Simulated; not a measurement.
# ZnSiBH₅: geometry optimisation

The task: find the minimum of ZnSiBH₅ nearest to the start.

Program: an electronic-structure code. Level of theory: RKS PBE0-D4/def2-TZVP. These are calculated values, not measurements.

### Step 1. The starting structure


Atoms are counted from 1 here; the program's logs count them from 0.

Bond lengths: B1–Si2 2.014 Å, B1–H4 1.218 Å, B1–H5 1.217 Å, Si2–H6 1.506 Å, Si2–H7 1.515 Å, Si2–H8 1.515 Å. Angles: Si2–B1–H4 119.3°, Si2–B1–H5 123.0°, H4–B1–H5 117.7°, B1–Si2–H6 115.5°, B1–Si2–H7 106.0°, B1–Si2–H8 111.8°, H6–Si2–H7 108.0°, H6–Si2–H8 109.2°, H7–Si2–H8 105.8°.

Coordinates:

```csv
atom,x (Å),y (Å),z (Å)
B1,-1.11935,0.50467,-0.89668
Si2,0.47223,0.48812,0.33745
Zn3,1.12539,-3.37658,1.24397
H4,-1.46892,-0.53224,-1.43096
H5,-1.73406,1.51822,-1.17184
H6,0.65116,1.72361,1.18041
H7,1.68981,0.34980,-0.55286
H8,0.47583,-0.73259,1.23470
```

### Step 2. Relaxation

Contents of input.yaml:

```yaml
crystal:
  periodic: [false, false, false]
  atoms:
    - { symbol: B, position_ang: [-1.119347, 0.504672, -0.896676] }
    - { symbol: Si, position_ang: [0.47223, 0.48812, 0.337448] }
    - { symbol: Zn, position_ang: [1.125393, -3.376585, 1.243974] }
    - { symbol: H, position_ang: [-1.468922, -0.532238, -1.430957] }
    - { symbol: H, position_ang: [-1.73406, 1.518215, -1.171838] }
    - { symbol: H, position_ang: [0.651161, 1.723612, 1.180407] }
    - { symbol: H, position_ang: [1.689811, 0.3498, -0.55286] }
    - { symbol: H, position_ang: [0.475834, -0.732594, 1.234701] }
basis:
  gaussian: { orbitals: def2-TZVP }
hamiltonian:
  xc: pbe0
  dispersion: d4
output:
  forces: true
relax:
  f_tol: 0.003
  max_steps: 120
```

Launch:

```
dft run input.yaml --threads 1 --pin off --max-ram 2560MiB --backend cpu --events-out ev --progress --plain --runs-dir out
```

What it wrote:

```text
Warning: RAYON_NUM_THREADS=1 ignored (pool sized by the plan → 1); use --threads N
The last accepted step is kept in <dir> (removed where the run ends without a failure and the disk answers)
Engine: dft, aarch64-unknown-linux-gnu
Functional definition: PBE0
  parameter a = 0.25
  parameter kappa = 0.804
  parameter beta = 0.06672455060314922
  exchange = (1 - a)*pbe_x(kappa = kappa, mu = beta*pi^2/3) + a*exact_x
  correlation = pbe_c(beta = beta)
1198 factors; their error is unknown
mean field evaluation 1: about -57027.6823 eV, gradient 5.8e1 eV
mean field evaluation 2: about -56758.0473 eV, gradient 1.6e2 eV
mean field evaluation 4: about -57042.5327 eV, gradient 8.8e0 eV
mean field evaluation 8: about -57042.6588 eV, gradient 1.7e-1 eV
mean field evaluation 16: about -57042.7701 eV, gradient 2.0e-4 eV
mean field -57042.77011612 eV, -2096.2831367892 hartree, gradient 7.5e-5 eV, S^2 0.000000; 0 other end points of the search recorded, 0 dependent functions left out
the calculation of the forces begins
reference -57042.77015288 eV, -2096.2831381400 hartree; 27, 27 occupied and 119, 119 virtual orbitals, 1198 factors
relax step   1: F+E_penalty+E_count = -57042.89411812 eV  Δ(F+E_penalty+E_count) = +0.000e0 eV  max|allowed force component| = 4.229e-1 eV/Å  Δτ_max = 0.0000 Å  (28 SCF iters, accepted)
these checks for a lower state are left out or cut short: starts, cluster_reference, orbital_swaps, neighbouring_geometries, increment
1198 factors; their error is unknown
mean field -57042.79378911 eV, -2096.2840067555 hartree, gradient 1.6e-5 eV, S^2 0.000000; 0 other end points of the search recorded, 0 dependent functions left out
the calculation of the forces begins
reference -57042.79382588 eV, -2096.2840081066 hartree; 27, 27 occupied and 119, 119 virtual orbitals, 1198 factors
relax step   2: F+E_penalty+E_count = -57042.91732964 eV  Δ(F+E_penalty+E_count) = -2.321e-2 eV  max|allowed force component| = 1.505e-1 eV/Å  Δτ_max = 0.0230 Å  (30 SCF iters, accepted)
these checks for a lower state are left out or cut short: starts, cluster_reference, orbital_swaps, neighbouring_geometries, increment
1198 factors; their error is unknown
mean field evaluation 32: about -57042.8034 eV, gradient 1.6e-5 eV
mean field -57042.80336981 eV, -2096.2843588396 hartree, gradient 1.6e-5 eV, S^2 0.000000; 0 other end points of the search recorded, 0 dependent functions left out
the calculation of the forces begins
reference -57042.80340674 eV, -2096.2843601969 hartree; 27, 27 occupied and 119, 119 virtual orbitals, 1198 factors
relax step   3: F+E_penalty+E_count = -57042.92453443 eV  Δ(F+E_penalty+E_count) = -7.205e-3 eV  max|allowed force component| = 9.387e-2 eV/Å  Δτ_max = 0.0724 Å  (31 SCF iters, accepted)
[... from here on, the SCF cycles and remarks between the steps are left out ...]
relax step   4: F+E_penalty+E_count = -57042.93100058 eV  Δ(F+E_penalty+E_count) = -6.466e-3 eV  max|allowed force component| = 1.034e-1 eV/Å  Δτ_max = 0.1430 Å  (30 SCF iters, accepted)
relax step   5: F+E_penalty+E_count = -57042.93351220 eV  Δ(F+E_penalty+E_count) = -2.512e-3 eV  max|allowed force component| = 4.685e-2 eV/Å  Δτ_max = 0.0602 Å  (29 SCF iters, accepted)
relax step   6: F+E_penalty+E_count = -57042.93468974 eV  Δ(F+E_penalty+E_count) = -1.178e-3 eV  max|allowed force component| = 2.547e-2 eV/Å  Δτ_max = 0.0645 Å  (30 SCF iters, accepted)
relax step   7: F+E_penalty+E_count = -57042.93518519 eV  Δ(F+E_penalty+E_count) = -4.954e-4 eV  max|allowed force component| = 2.634e-2 eV/Å  Δτ_max = 0.0361 Å  (30 SCF iters, accepted)
relax step   8: F+E_penalty+E_count = -57042.93627734 eV  Δ(F+E_penalty+E_count) = -1.092e-3 eV  max|allowed force component| = 6.974e-3 eV/Å  Δτ_max = 0.0500 Å  (29 SCF iters, accepted)
relax step   9: F+E_penalty+E_count = -57042.93991881 eV  Δ(F+E_penalty+E_count) = -3.641e-3 eV  max|allowed force component| = 9.300e-2 eV/Å  Δτ_max = 0.1964 Å  (29 SCF iters, accepted)
relax step  10: F+E_penalty+E_count = -57042.94220271 eV  Δ(F+E_penalty+E_count) = -2.284e-3 eV  max|allowed force component| = 1.951e-1 eV/Å  Δτ_max = 0.1950 Å  (29 SCF iters, accepted)
relax step  11: F+E_penalty+E_count = -57042.94220550 eV  Δ(F+E_penalty+E_count) = -2.791e-6 eV  max|allowed force component| = 3.304e-1 eV/Å  Δτ_max = 0.1551 Å  (29 SCF iters, accepted)
relax step  12: F+E_penalty+E_count = -57042.95007946 eV  Δ(F+E_penalty+E_count) = -7.874e-3 eV  max|allowed force component| = 2.421e-1 eV/Å  Δτ_max = 0.1303 Å  (29 SCF iters, accepted)
relax step  13: F+E_penalty+E_count = -57042.95631870 eV  Δ(F+E_penalty+E_count) = -6.239e-3 eV  max|allowed force component| = 1.873e-1 eV/Å  Δτ_max = 0.1479 Å  (29 SCF iters, accepted)
relax step  14: F+E_penalty+E_count = -57042.96179150 eV  Δ(F+E_penalty+E_count) = -5.473e-3 eV  max|allowed force component| = 7.162e-2 eV/Å  Δτ_max = 0.1953 Å  (29 SCF iters, accepted)
relax step  15: F+E_penalty+E_count = -57042.96363950 eV  Δ(F+E_penalty+E_count) = -1.848e-3 eV  max|allowed force component| = 3.437e-2 eV/Å  Δτ_max = 0.1136 Å  (29 SCF iters, accepted)
relax step  16: F+E_penalty+E_count = -57042.96482661 eV  Δ(F+E_penalty+E_count) = -1.187e-3 eV  max|allowed force component| = 4.514e-2 eV/Å  Δτ_max = 0.1032 Å  (29 SCF iters, accepted)
relax step  17: F+E_penalty+E_count = -57042.96657889 eV  Δ(F+E_penalty+E_count) = -1.752e-3 eV  max|allowed force component| = 1.735e-1 eV/Å  Δτ_max = 0.1324 Å  (30 SCF iters, accepted)
relax step  18: F+E_penalty+E_count = -57042.96993031 eV  Δ(F+E_penalty+E_count) = -3.351e-3 eV  max|allowed force component| = 2.834e-1 eV/Å  Δτ_max = 0.1084 Å  (30 SCF iters, accepted)
relax step  19: F+E_penalty+E_count = -57042.97888945 eV  Δ(F+E_penalty+E_count) = -8.959e-3 eV  max|allowed force component| = 5.032e-1 eV/Å  Δτ_max = 0.1953 Å  (30 SCF iters, accepted)
relax step  20: F+E_penalty+E_count = -57042.99808376 eV  Δ(F+E_penalty+E_count) = -1.919e-2 eV  max|allowed force component| = 6.903e-1 eV/Å  Δτ_max = 0.1946 Å  (30 SCF iters, accepted)
relax step  21: F+E_penalty+E_count = -57043.04996205 eV  Δ(F+E_penalty+E_count) = -5.188e-2 eV  max|allowed force component| = 9.286e-1 eV/Å  Δτ_max = 0.1951 Å  (36 SCF iters, accepted)
relax step  22: F+E_penalty+E_count = -57043.17048871 eV  Δ(F+E_penalty+E_count) = -1.205e-1 eV  max|allowed force component| = 5.651e-1 eV/Å  Δτ_max = 0.1912 Å  (29 SCF iters, accepted)
relax step  23: F+E_penalty+E_count = -57043.30984189 eV  Δ(F+E_penalty+E_count) = -1.394e-1 eV  max|allowed force component| = 3.892e-1 eV/Å  Δτ_max = 0.1979 Å  (31 SCF iters, accepted)
relax step  24: F+E_penalty+E_count = -57043.36362503 eV  Δ(F+E_penalty+E_count) = -5.378e-2 eV  max|allowed force component| = 4.251e-1 eV/Å  Δτ_max = 0.0803 Å  (29 SCF iters, accepted)
relax step  25: F+E_penalty+E_count = -57043.50728593 eV  Δ(F+E_penalty+E_count) = -1.437e-1 eV  max|allowed force component| = 3.453e-1 eV/Å  Δτ_max = 0.1946 Å  (30 SCF iters, accepted)
relax step  26: F+E_penalty+E_count = -57043.54290979 eV  Δ(F+E_penalty+E_count) = -3.562e-2 eV  max|allowed force component| = 2.644e-1 eV/Å  Δτ_max = 0.1950 Å  (30 SCF iters, accepted)
relax step  27: F+E_penalty+E_count = -57043.56427513 eV  Δ(F+E_penalty+E_count) = -2.137e-2 eV  max|allowed force component| = 2.242e-1 eV/Å  Δτ_max = 0.1844 Å  (30 SCF iters, accepted)
relax step  28: F+E_penalty+E_count = -57043.57437889 eV  Δ(F+E_penalty+E_count) = -1.010e-2 eV  max|allowed force component| = 4.478e-2 eV/Å  Δτ_max = 0.0664 Å  (29 SCF iters, accepted)
relax step  29: F+E_penalty+E_count = -57043.57426676 eV  Δ(F+E_penalty+E_count) = +1.121e-4 eV  max|allowed force component| = 6.891e-2 eV/Å  Δτ_max = 0.0804 Å  (30 SCF iters, rejected (line search))
relax step  30: F+E_penalty+E_count = -57043.57633593 eV  Δ(F+E_penalty+E_count) = -1.957e-3 eV  max|allowed force component| = 1.237e-2 eV/Å  Δτ_max = 0.0346 Å  (30 SCF iters, accepted)
relax step  31: F+E_penalty+E_count = -57043.57639875 eV  Δ(F+E_penalty+E_count) = -6.283e-5 eV  max|allowed force component| = 3.987e-3 eV/Å  Δτ_max = 0.0077 Å  (31 SCF iters, accepted)
these checks for a lower state are left out or cut short: starts, cluster_reference, orbital_swaps, neighbouring_geometries, increment
1198 factors; their error is unknown
mean field -57043.42198161 eV, -2096.3070924042 hartree, gradient 2.1e-5 eV, S^2 0.000000; 0 other end points of the search recorded, 0 dependent functions left out
the calculation of the forces begins
reference -57043.42201587 eV, -2096.3070936629 hartree; 27, 27 occupied and 119, 119 virtual orbitals, 1198 factors
relax step  32: F+E_penalty+E_count = -57043.57640565 eV  Δ(F+E_penalty+E_count) = -6.894e-6 eV  max|allowed force component| = 1.468e-3 eV/Å  Δτ_max = 0.0031 Å  (23 SCF iters, accepted)
1198 factors; their error is unknown
mean field -57043.42198161 eV, -2096.3070924042 hartree, gradient 2.1e-5 eV, S^2 0.000000; 1 other end points of the search recorded, 0 dependent functions left out
the calculation of the forces begins
reference -57043.42201587 eV, -2096.3070936629 hartree; 27, 27 occupied and 119, 119 virtual orbitals, 1198 factors
Total energy: -57043.57643990 eV, -2096.3127686415 hartree
Atom 0 at    -0.782258    -0.225116    -0.630569 Å, force    -0.001219    -0.000817    -0.001287 eV/Å
Atom 1 at     0.600739     0.575940     0.589922 Å, force     0.000225     0.000098     0.000175 eV/Å
Atom 2 at    -0.056253    -2.328105    -0.791446 Å, force    -0.000533     0.001120     0.000318 eV/Å
Atom 3 at    -1.853598    -0.551235    -0.188490 Å, force     0.001330     0.000283    -0.000937 eV/Å
Atom 4 at    -0.715265    -0.034030    -1.817412 Å, force    -0.000133    -0.000727     0.001468 eV/Å
Atom 5 at     0.255808     2.016468     0.800941 Å, force     0.000063    -0.000138     0.000299 eV/Å
Atom 6 at     1.987176     0.543280     0.040360 Å, force     0.000117     0.000289    -0.000130 eV/Å
Atom 7 at     0.655751    -0.054200     1.940894 Å, force     0.000150    -0.000109     0.000094 eV/Å
Dipole moment:     0.044517    -0.633139    -0.170133 e Å
```

Run time: 3.5 min. Hardware: 1 thread of Arm Neoverse V2, shared host; peak memory 0.33 GiB.

Step by step:

```csv
step,energy from step 1 (eV),largest force component (eV/Å)
1,0.0000,0.4229
2,-0.0232,0.1505
3,-0.0304,0.0939
4,-0.0369,0.1034
5,-0.0394,0.0468
6,-0.0406,0.0255
7,-0.0411,0.0263
8,-0.0422,0.0070
9,-0.0458,0.0930
10,-0.0481,0.1951
11,-0.0481,0.3304
12,-0.0560,0.2421
13,-0.0622,0.1873
14,-0.0677,0.0716
15,-0.0695,0.0344
16,-0.0707,0.0451
17,-0.0725,0.1735
18,-0.0758,0.2834
19,-0.0848,0.5032
20,-0.1040,0.6903
21,-0.1558,0.9286
22,-0.2764,0.5651
23,-0.4157,0.3892
24,-0.4695,0.4251
25,-0.6132,0.3453
26,-0.6488,0.2644
27,-0.6702,0.2242
28,-0.6803,0.0448
29,-0.6801,0.0689
30,-0.6822,0.0124
31,-0.6823,0.0040
32,-0.6823,0.0015
```

Bond lengths before and after, largest changes first:

```csv
bond,before (Å),after (Å),change (Å)
B1–Zn3,4.968,2.231,-2.738
Si2–H8,1.515,1.492,-0.023
Si2–H7,1.515,1.492,-0.023
B1–H4,1.218,1.204,-0.014
B1–H5,1.217,1.204,-0.013
Si2–H6,1.506,1.496,-0.010
B1–Si2,2.014,2.011,-0.003
```

### Step 3. What came out

| quantity | value |
| --- | --- |
| energy gained | 0.6823 eV |
| root mean square move | 1.361 Å |
| dipole moment | 3.16 D |

In words: Bond lengths: B1–Si2 2.011 Å, B1–Zn3 2.231 Å, B1–H4 1.204 Å, B1–H5 1.204 Å, Si2–H6 1.496 Å, Si2–H7 1.492 Å, Si2–H8 1.492 Å. Angles: Si2–B1–Zn3 101.3°, Si2–B1–H4 119.8°, Si2–B1–H5 119.8°, Zn3–B1–H4 93.5°, Zn3–B1–H5 93.5°, H4–B1–H5 117.0°, B1–Si2–H6 108.1°, B1–Si2–H7 114.0°, B1–Si2–H8 114.0°, H6–Si2–H7 106.7°, H6–Si2–H8 106.7°, H7–Si2–H8 106.9°. No frequencies were computed here.
